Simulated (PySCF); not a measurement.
# NbO₂Cl: relaxation and vibrations of the singlet

Where does singlet NbO₂Cl go from a trigonal planar start, is the end point a minimum, and what are its modes, charges and moments?

The runs use PySCF 2.14.0; B3LYP, basis Nb def2-SVP with ECP28, O def2-SVP, Cl def2-SVP, scalar-relativistic core potentials, no spin–orbit coupling, density fitting.

**1. The starting structure**

4 atoms, charge 0, spin multiplicity 1.

Bond lengths: Nb1–O2 1.820 Å, Nb1–O3 1.820 Å, Nb1–Cl4 2.460 Å. Angles: O2–Nb1–O3 120.0°, O2–Nb1–Cl4 120.0°, O3–Nb1–Cl4 120.0°.

Z-matrix (Å, degrees; charge 0 multiplicity 1):
```
Nb
O  1 1.8200
O  1 1.8200 2 120.00
Cl 1 2.4600 2 120.00 3 180.00
```

**2. Relaxing the singlet from the trigonal planar start**

The steps below are one call of a driver around PySCF. For each, scf.py gives the equivalent set-up of the SCF; relaxations use the driver's own optimiser. Before each start the driver seeks the lowest SCF state from one or more starting densities and follows internal instabilities, so scf.py alone need not reach the same state.

The program finds C2v symmetry in the start, which this walk keeps.

scf.py

```python
from pyscf import gto, scf, dft
mol = gto.M(atom='''
Nb    -0.356004     0.000000     0.000000
O     -1.266004     1.576200    -0.000000
O     -1.266004    -1.576200     0.000000
Cl     2.103996     0.000000     0.000000''',
    basis={'Nb': 'def2-SVP', 'O': 'def2-SVP', 'Cl': 'def2-SVP'},
    ecp={'Nb': 'def2-SVP'},
    charge=0, spin=0)
mf = dft.RKS(mol, xc='B3LYP')
mf.grids.atom_grid = (50, 194)
aux = {'Nb': 'def2-universal-JKFIT', 'O': 'def2-universal-JKFIT', 'Cl': 'def2-universal-JKFIT'}
mf = mf.density_fit(auxbasis=aux)
mf.kernel()
```

Steps of the walk:

```tsv
step	energy (Eh)	change (kJ/mol)	largest symmetric gradient (Eh/bohr)
0	-667.504101	0.00	0.07720
1	-667.526327	-58.35	0.03250
2	-667.528356	-63.68	0.00732
3	-667.528428	-63.87	0.00129
4	-667.528434	-63.89	0.00003
```

The walk needed 14 s of wall time on 4 threads, shared host.

Geometry (Å) and forces (eV/Å) at some steps:

```
step 0
Nb  -0.356   0.000   0.000  -1.787   0.000   0.000
O   -1.266   1.576   0.000   1.641  -3.970   0.000
O   -1.266  -1.576   0.000   1.641   3.970   0.000
Cl   2.104   0.000   0.000  -1.494   0.000   0.000
step 1
Nb  -0.341   0.000   0.000   1.671   0.000   0.000
O   -1.246   1.453   0.000  -0.653  -0.021   0.000
O   -1.246  -1.453   0.000  -0.653   0.021   0.000
Cl   2.049   0.000   0.000  -0.366   0.000   0.000
step 2
Nb  -0.295   0.000   0.000  -0.377   0.000   0.000
O   -1.277   1.410   0.000   0.101  -0.173   0.000
O   -1.277  -1.410   0.000   0.101   0.173   0.000
Cl   2.065   0.000   0.000   0.175   0.000   0.000
step 3
Nb  -0.297   0.000   0.000  -0.044   0.000   0.000
O   -1.280   1.405   0.000  -0.011  -0.006   0.000
O   -1.280  -1.405   0.000  -0.011   0.006   0.000
Cl   2.072   0.000   0.000   0.066   0.000   0.000
step 4
Nb  -0.297   0.000   0.000   0.001   0.001   0.000
O   -1.282   1.403   0.000   0.000  -0.002   0.000
O   -1.282  -1.403   0.000  -0.001   0.001   0.000
Cl   2.077   0.000   0.000   0.000   0.000   0.000
```

It settles in C2v symmetry, 63.9 kJ/mol below the start, after 4 steps: Nb–Cl 2.374 Å, Nb–O 1.714 Å (×2); Cl–Nb–O 125.1° (×2), O–Nb–O 109.8°.

**3. Is it a minimum? Harmonic modes**

On the finer grid the gradient is checked again; gradients at displacements of ±0.01 bohr then give force constants and infrared intensities.

Changes to scf.py since step 2:

```diff
@@ -3,4 +3,4 @@
-Nb    -0.356004     0.000000     0.000000
-O     -1.266004     1.576200    -0.000000
-O     -1.266004    -1.576200     0.000000
-Cl     2.103996     0.000000     0.000000''',
+Nb    -0.321470    -0.000000    -0.000000
+O     -1.307839     1.401611    -0.000000
+O     -1.307839    -1.401611     0.000000
+Cl     2.052349     0.000000    -0.000000''',
@@ -11 +11 @@
-mf.grids.atom_grid = (50, 194)
+mf.grids.atom_grid = (75, 302)
```

The driver hands on the density of the step before, so the log starts near convergence.

Log of the central SCF (cycles and frontier levels):

```text
init E= -667.528385245559
  HOMO = -0.319431103817884  LUMO = -0.166575558744434  gap/eV = 4.15941
cycle= 1 E= -667.528385231761  delta_E= 1.38e-08  |g|= 0.000271  |ddm|= 0.000219
  HOMO = -0.319438385888326  LUMO = -0.166567301079937  gap/eV = 4.15983
cycle= 2 E= -667.528385066432  delta_E= 1.65e-07  |g|= 0.000937  |ddm|= 0.000753
  HOMO = -0.319430644258514  LUMO = -0.166573180796632  gap/eV = 4.15946
cycle= 3 E= -667.52838524676  delta_E= -1.8e-07  |g|= 1.81e-05  |ddm|= 0.000584
  HOMO = -0.319431919259188  LUMO = -0.166573069889665  gap/eV = 4.15950
cycle= 4 E= -667.528385246825  delta_E= -6.46e-11  |g|= 4.23e-06  |ddm|= 1.29e-05
  HOMO = -0.319431867664604  LUMO = -0.16657404306298  gap/eV = 4.15947
Extra cycle  E= -667.528385246786  delta_E= 3.91e-11  |g|= 1.43e-05  |ddm|= 1.37e-05
converged SCF energy = -667.528385246786
```

The whole step took 56 s.

Geometry: C2v; Nb–Cl 2.374 Å, Nb–O 1.714 Å (×2); Cl–Nb–O 125.1° (×2), O–Nb–O 109.7°.

Harmonic modes (main isotopes):

```csv
symmetry,ω (cm⁻¹),IR (km/mol)
b1,84i,97.7
b2,149,10.8
a1,297,4.2
a1,427,46.5
b2,984,237
a1,1016,126
```

1 mode is imaginary, the largest at 84i cm⁻¹: a saddle point, not a minimum.

Properties at this point:

```yaml
Dipole_moment: 1.13 D
Highest_occupied_level: -8.69 eV
Lowest_empty_level: -4.53 eV
Rotational_constants: 0.2682, 0.07966, 0.06142 cm⁻¹
Zero-point_energy_real_modes: 17.2 kJ/mol
Principal_polarisabilities: 30.0, 45.7, 57.3 bohr³
Atomisation_energy_without_zero-point_energy: 1827 kJ/mol
Principal_traceless_quadrupole_moments_about_the_centre_of_mass: -9.02, -4.64, 13.65 D Å
```

Charges (e) and bond orders:

```json
{"atom": "Nb1", "Mulliken": "0.94", "Löwdin": "0.20", "polar tensor": "2.23", "Mayer order to Nb1": "–"}
{"atom": "O2,3", "Mulliken": "-0.33", "Löwdin": "-0.13", "polar tensor": "-0.81", "Mayer order to Nb1": "2.28"}
{"atom": "Cl4", "Mulliken": "-0.28", "Löwdin": "0.06", "polar tensor": "-0.60", "Mayer order to Nb1": "1.17"}
```

Mulliken populations on Nb1 (outside its core potential): s 2.19, p 6.50, d 3.26, f 0.12.

**4. Leaving the saddle point**

The atoms are moved a little along the softest imaginary mode and relaxed again.

The program finds Cs symmetry in the start, which this walk keeps.

Changes to scf.py since step 3:

```diff
@@ -3,4 +3,4 @@
-Nb    -0.321470    -0.000000    -0.000000
-O     -1.307839     1.401611    -0.000000
-O     -1.307839    -1.401611     0.000000
-Cl     2.052349     0.000000    -0.000000''',
+Nb    -0.321871     0.000000    -0.121849
+O     -1.308240     1.401611     0.250000
+O     -1.308240    -1.401611     0.250000
+Cl     2.051948    -0.000000     0.095030''',
@@ -11 +11 @@
-mf.grids.atom_grid = (75, 302)
+mf.grids.atom_grid = (50, 194)
```

The optimiser's trace:

```tsv
step	energy (Eh)	change (kJ/mol)	largest symmetric gradient (Eh/bohr)
0	-667.526628	0.00	0.04740
1	-667.530756	-10.84	0.01103
2	-667.531758	-13.47	0.00572
3	-667.532043	-14.22	0.00256
4	-667.532132	-14.45	0.00176
5	-667.532135	-14.46	0.00136
6	-667.532140	-14.47	0.00010
7	-667.532140	-14.47	0.00004
```

The walk took 24 s.

Geometry (Å) and forces (eV/Å) at some steps:

```
step 0
Nb  -0.322   0.000  -0.122  -2.438   0.000   0.762
O   -1.308   1.402   0.250   1.393  -1.506  -0.409
O   -1.308  -1.402   0.250   1.393   1.506  -0.409
Cl   2.052   0.000   0.095  -0.349   0.000   0.056
step 1
Nb  -0.353   0.000  -0.150   0.566   0.001  -0.497
O   -1.270   1.376   0.257  -0.220   0.416   0.216
O   -1.270  -1.376   0.257  -0.220  -0.417   0.216
Cl   2.006   0.000   0.109  -0.126   0.000   0.065
step 4
Nb  -0.377   0.000  -0.275  -0.090   0.000   0.081
O   -1.221   1.377   0.299   0.048  -0.069  -0.041
O   -1.221  -1.377   0.299   0.047   0.069  -0.041
Cl   1.934   0.000   0.150  -0.005   0.000   0.001
step 7
Nb  -0.377   0.000  -0.271  -0.001   0.000   0.000
O   -1.222   1.376   0.297   0.000  -0.001  -0.003
O   -1.222  -1.376   0.297   0.000   0.001  -0.003
Cl   1.935   0.000   0.149   0.001   0.000   0.005
```

End point (Cs, 7 steps, 14.5 kJ/mol gained): Nb–Cl 2.350 Å, Nb–O 1.712 Å (×2); Cl–Nb–O 115.2° (×2), O–Nb–O 107.0°.

**5. Vibrations and properties at this point**

As before: finer grid, then central differences.

Changes to scf.py since step 4:

```diff
@@ -3,4 +3,4 @@
-Nb    -0.321871     0.000000    -0.121849
-O     -1.308240     1.401611     0.250000
-O     -1.308240    -1.401611     0.250000
-Cl     2.051948    -0.000000     0.095030''',
+Nb    -0.336735     0.000000    -0.205503
+O     -1.181695     1.376396     0.362448
+O     -1.181695    -1.376396     0.362448
+Cl     1.975312    -0.000000     0.214555''',
@@ -11 +11 @@
-mf.grids.atom_grid = (50, 194)
+mf.grids.atom_grid = (75, 302)
```

SCF at the final geometry:

```text
init E= -667.531968401505
  HOMO = -0.310862829317644  LUMO = -0.157939666207859  gap/eV = 4.16125
cycle= 1 E= -667.531968400937  delta_E= 5.68e-10  |g|= 5.39e-05  |ddm|= 8.56e-05
  HOMO = -0.310860970871386  LUMO = -0.157927302239855  gap/eV = 4.16154
cycle= 2 E= -667.531968395991  delta_E= 4.95e-09  |g|= 0.000159  |ddm|= 0.000174
  HOMO = -0.31085744075191  LUMO = -0.157934640212339  gap/eV = 4.16124
cycle= 3 E= -667.53196840142  delta_E= -5.43e-09  |g|= 3.55e-05  |ddm|= 0.00012
  HOMO = -0.310860697471211  LUMO = -0.157935690395426  gap/eV = 4.16130
cycle= 4 E= -667.531968401716  delta_E= -2.96e-10  |g|= 1.49e-06  |ddm|= 3.12e-05
  HOMO = -0.310860690287167  LUMO = -0.157935702495102  gap/eV = 4.16130
cycle= 5 E= -667.531968401718  delta_E= -1.82e-12  |g|= 5.63e-08  |ddm|= 9.51e-07
  HOMO = -0.310860694605438  LUMO = -0.157935704058744  gap/eV = 4.16130
Extra cycle  E= -667.531968401717  delta_E= 1.14e-12  |g|= 9.76e-08  |ddm|= 1.08e-07
converged SCF energy = -667.531968401717
```

The whole step took 61 s.

Geometry: Cs; Nb–Cl 2.350 Å, Nb–O 1.712 Å (×2); Cl–Nb–O 115.2° (×2), O–Nb–O 107.0°.

Harmonic modes (main isotopes):

| symmetry | ω (cm⁻¹) | IR (km/mol) | μ (u) | type |
| --- | --- | --- | --- | --- |
| a' | 118 | 52.9 | 23.16 | bend |
| a'' | 160 | 4.1 | 20.98 | bend |
| a' | 322 | 10.8 | 19.50 | bend |
| a' | 421 | 56.2 | 33.39 | mixed |
| a'' | 981 | 224 | 18.96 | stretch |
| a' | 1019 | 111 | 17.77 | stretch |

All wavenumbers are real: a minimum.

Properties at this point:

```
Dipole moment                                                   : 4.40 D
Highest occupied level                                          : -8.46 eV
Lowest empty level                                              : -4.30 eV
Rotational constants                                            : 0.2407, 0.08371, 0.06675 cm⁻¹
Zero-point energy                                               : 18.1 kJ/mol
Principal polarisabilities                                      : 28.9, 45.9, 56.3 bohr³
Atomisation energy without zero-point energy                    : 1836 kJ/mol
Principal traceless quadrupole moments about the centre of mass : -7.63, -5.42, 13.05 D Å
Entropy at 298.15 K and 1 bar                                   : 317.1 J/(mol K)
Heat capacity Cp at 298.15 K                                    : 65.2 J/(mol K)
Enthalpy at 298.15 K above 0 K                                  : 15.39 kJ/mol
Rotational symmetry number                                      : 1
```

Populations by atom (charges in e):

```
atom  Mulliken  Löwdin  polar tensor  Mayer order to Nb1
 Nb1      0.92    0.18          2.09                   –
O2,3     -0.33   -0.13         -0.77                2.26
 Cl4     -0.26    0.09         -0.55                1.17
```

Outer orbital energies (eV). occupied: -10.95, -10.66, -10.57, -10.00, -9.53, -8.92, -8.92, -8.46; empty: -4.30, -2.78, -1.74, -0.62.

Mulliken populations on Nb1 (outside its core potential): s 2.22, p 6.45, d 3.29, f 0.11.

**6. Stability of the closed shell**

At the lowest minimum the closed shell is tested against spin polarisation, on the (50, 194) grid. It is stable.

**7. All stationary points**

| spin | group | bonds | imaginary modes (cm⁻¹) | ΔE (kJ/mol) | with zero-point energy |
| --- | --- | --- | --- | --- | --- |
| singlet | Cs | Nb–Cl 2.350 Å, Nb–O 1.712 Å (×2) | none | 0.0 | 0.0 |
| singlet | C2v | Nb–Cl 2.374 Å, Nb–O 1.714 Å (×2) | 84i | 9.4 | – |

**8. Outcome**

| quantity | value |
| --- | --- |
| minimum | singlet, Cs |
| geometry | Nb–Cl 2.350 Å, Nb–O 1.712 Å (×2); Cl–Nb–O 115.2° (×2), O–Nb–O 107.0° |
| wavenumbers (cm⁻¹) | 118 (a'), 160 (a''), 322 (a'), 421 (a'), 981 (a''), 1019 (a') |
| dipole moment | 4.40 D |
| highest occupied, lowest empty level | -8.46, -4.30 eV |
| polar-tensor charge of Nb1 | +2.09 e |
| zero-point energy | 18.1 kJ/mol |
| entropy at 298.15 K | 317.1 J/(mol K) |
| atomisation energy (no zero-point energy) | 1836 kJ/mol |

**Reading.** The trigonal planar start (C2v) ends in a minimum of Cs symmetry, after a first stop at a saddle point 9.4 kJ/mol higher, from which it was pushed off along an imaginary mode. In the infrared the band at 981 cm⁻¹ (a'', stretch) leads. Only this shape and spin were tried, so other structures or states may lie lower.

The search up to here needed 2.8 min of wall time on 4 threads, shared host.
